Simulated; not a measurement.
# Rb2Sn: one candidate structure, part 3 of 3

Where does Rb2Sn go from the start given, anti-CaCl2 type (Pnnm, No. 58)?

DFT PBE, scalar-relativistic, plane waves, PAW.

### 5 Second relaxation, mesh chosen anew

The input, input.yaml:

```yaml
crystal:
  lattice:
    - [9.7551681857, 0.0, 0.0]
    - [0.0, 9.6468667082, 0.0]
    - [0.0, 0.0, 3.7438765041]
  atoms:
    - { symbol: Rb, position: [0.8121430378, 0.2822367586, 0.5] }
    - { symbol: Rb, position: [0.6878569622, 0.7822367586, 0.0] }
    - { symbol: Rb, position: [0.1878569622, 0.7177632414, 0.5] }
    - { symbol: Rb, position: [0.3121430378, 0.2177632414, 0.0] }
    - { symbol: Sn, position: [0.5, 0.5, 0.5] }
    - { symbol: Sn, position: [0.0, 0.0, 0.0] }
basis:
  ecutwfc: 420
kpoints:
  mp_grid: { grid: [4, 4, 10] }
hamiltonian:
  xc: pbe
scf:
  occupations: { method: gaussian, width: 0.1 }
output:
  forces: true
  stress: true
  eigenvalues: true
  write_density: true
  write_potential: true
  elf: true
  volumetric_format: npy
relax:
  adjacent_minimum: "off"
  f_tol: 0.01
  max_steps: 80
  cell: { stress_tol: 0.05 }
```

Launch:

```console
$ dft run input.yaml --threads 1 --pin off --max-ram 2560MiB --backend cpu --events-out ev --progress --plain --runs-dir out
```

What it wrote:

```text
Warning: RAYON_NUM_THREADS=1 ignored (pool sized by the plan → 1); use --threads N
Engine: dft, x86_64-unknown-linux-gnu
Pseudopotentials: kind: paw
Pseudopotential: Rb, paw, valence charge 9, recommended cutoff 420 eV (normal), Rb.paw
Pseudopotential: Sn, paw, valence charge 14, recommended cutoff 420 eV (normal), Sn.paw
Functional definition: PBE
  parameter kappa = 0.804
  parameter beta = 0.06672455060314922
  exchange = pbe_x(kappa = kappa, mu = beta*pi^2/3)
  correlation = pbe_c(beta = beta)
Crystal: 6 atoms, lattice volume = 352.324 Å³
Basis set: ecut = 420 eV, 6889 PW (Γ), exchange–correlation on 144×144×54 points (8 copies of the dense FFT grid, shifted against one another)
Bands: 39, of which v1, the nominal top of the filled ones, is band 32 counted from 1 (31 counted from 0)
Symmetry: 8 space group operations
Space group: Pnnm (ITA 58), of the structure as read, at distance tolerance 7.1e-5 Å
k-points: 54 of 160
Non-local potential: Rb, projectors of the file, l = 0: 3, l = 1: 2, l = 2: 2
Non-local potential: Sn, projectors of the file, l = 0: 2, l = 1: 2, l = 2: 2, l = 3: 2
PAW form: soft (Blöchl's): semilocal exchange-correlation on the pseudo side does not see the compensation charge
PAW one-centre angular grid: Rb, 110 points (default); XC on 64 Gauss nodes
PAW one-centre angular grid: Sn, 590 points (default); XC on 64 Gauss nodes
Initial density: superposition of atomic densities (neutral atoms: chi_scale 0, normalization atom), corrected by the library's trained network
Initial wavefunctions: pseudopotential atomic-orbital guess
Functional: x = pbe(κ = 0.804, μ = 0.2195149727645171), c = pbe(β = 0.06672455060314922)
SCF iter   1: F=—  HF=-25117.151755 eV  |F-HF|=—  |Δ(HF+E_count)|=         —  Δρ=1.41e-3  dr2=1.57e-2  ethr=1.77e-3  ⟨swp⟩=9.4  Hψ=9536  notcnv=0
preconditioner: auto → LDOS  [metal: Δε(μ)=0.015 eV  Ē_g=10.715 eV  σ=0.100 eV  W_gap=0.08  n_scr=50 (ndim 8)  ℏωp=11.9 eV  f_vac=0.161  D(μ)=8.27/eV (n_scr^D=54)  β→1.0]
SCF iter   2: F=—  HF=-25117.149880 eV  |F-HF|=—  |Δ(HF+E_count)|=   1.87e-3  Δρ=8.96e-4  dr2=2.38e-3  ethr=2.46e-5  ⟨swp⟩=2.1  Hψ=4065  notcnv=0
SCF iter   3: F=—  HF=-25117.149471 eV  |F-HF|=—  |Δ(HF+E_count)|=   4.09e-4  Δρ=2.88e-4  dr2=5.02e-4  ethr=3.72e-6  ⟨swp⟩=2.0  Hψ=3559  notcnv=0
SCF iter   4: F=—  HF=-25117.149452 eV  |F-HF|=—  |Δ(HF+E_count)|=   1.95e-5  Δρ=8.47e-5  dr2=8.12e-5  ethr=7.84e-7  ⟨swp⟩=2.0  Hψ=3555  notcnv=0
SCF iter   5: F=—  HF=-25117.149441 eV  |F-HF|=—  |Δ(HF+E_count)|=   1.06e-5  Δρ=3.05e-5  dr2=4.37e-6  ethr=1.27e-7  ⟨swp⟩=2.0  Hψ=2374  notcnv=0
SCF iter   6: F=—  HF=-25117.149441 eV  |F-HF|=—  |Δ(HF+E_count)|=   1.78e-7  Δρ=7.00e-6  dr2=2.15e-7  ethr=6.83e-9  ⟨swp⟩=2.0  Hψ=3591  notcnv=0
SCF iter   7: F=-25117.149441 eV  HF=-25117.149441 eV  |F-HF|=5.09e-9  |Δ(HF+E_count)|=   5.64e-9  Δρ=2.36e-6  dr2=2.74e-8  ethr=1.56e-10  ⟨swp⟩=16.8  Hψ=17739  notcnv=0
SCF 1 converged in 7 iterations: F = -25117.149441 eV  dr2 = 2.74e-8
relax step   1: F+E_penalty+E_count = -25117.14944080 eV  Δ(F+E_penalty+E_count) = +0.000e0 eV  max|allowed force component| = 1.210e-2 eV/Å  Δτ_max = 0.0000 Å  P = +0.038 GPa  Ω = 352.324 Å³  (7 SCF iters, dr2 threshold 1.00e-7 eV, accepted)
Crystal: 6 atoms, lattice volume = 352.655 Å³
Basis set: ecut = 420 eV, 6881 PW (Γ), exchange–correlation on 144×144×54 points (8 copies of the dense FFT grid, shifted against one another)
Initial density: handed on by an earlier stage of this run
Initial wavefunctions: those handed on with the density
iter 1 solved again at ethr=2.10e-6 eV; its pass at ethr=3.10e-3 eV (dr2=1.34e-3 eV) is discarded
SCF iter   1: F=—  HF=-25117.156061 eV  |F-HF|=—  |Δ(HF+E_count)|=         —  Δρ=2.34e-4  dr2=7.11e-4  ethr=2.10e-6  ⟨swp⟩=3.0  Hψ=11462  notcnv=0
preconditioner: auto → LDOS  [metal: Δε(μ)=0.013 eV  Ē_g=10.706 eV  σ=0.100 eV  W_gap=0.07  n_scr=50 (ndim 8)  ℏωp=11.9 eV  f_vac=0.157  D(μ)=8.08/eV (n_scr^D=46)  β→1.0]
SCF iter   2: F=—  HF=-25117.155952 eV  |F-HF|=—  |Δ(HF+E_count)|=   1.09e-4  Δρ=1.61e-4  dr2=1.24e-4  ethr=1.11e-6  ⟨swp⟩=2.0  Hψ=3084  notcnv=0
SCF iter   3: F=—  HF=-25117.155892 eV  |F-HF|=—  |Δ(HF+E_count)|=   5.97e-5  Δρ=4.72e-5  dr2=2.45e-5  ethr=1.93e-7  ⟨swp⟩=2.0  Hψ=3451  notcnv=0
SCF iter   4: F=—  HF=-25117.155888 eV  |F-HF|=—  |Δ(HF+E_count)|=   3.57e-6  Δρ=1.63e-5  dr2=3.79e-6  ethr=3.82e-8  ⟨swp⟩=2.5  Hψ=3072  notcnv=0
```

Run time: 2.3 min. Hardware: 1 thread of Intel Xeon Platinum 8259CL at 2.50GHz (Skylake/Cascade Lake), shared host.

The run hit its time limit, so its numbers aren't used.

### 6 Results

What follows sums up all 3 parts. Changes of volume or cell count from the first structure of part 1.

Formation energies count from the elements, computed with the same settings in runs not shown here.

```
                          quantity                                                                      value
                              cell  a = 9.647 Å, b = 9.755 Å, c = 3.744 Å, α = 90.00°, β = 90.00°, γ = 90.00°
                       space group                                                              Pnnm (No. 58)
                            volume                                                              58.72 Å³/atom
                   gap on the mesh                                                               none (metal)
formation energy from the elements                                                             +0.106 eV/atom
```

**Reading.** The space group stayed Pnnm, and from the first guess the volume went from 37.84 to 58.72 Å³/atom. The formation energy of +0.11 eV/atom is positive, so the elements lie lower than this structure; another structure of the compound can lie lower.
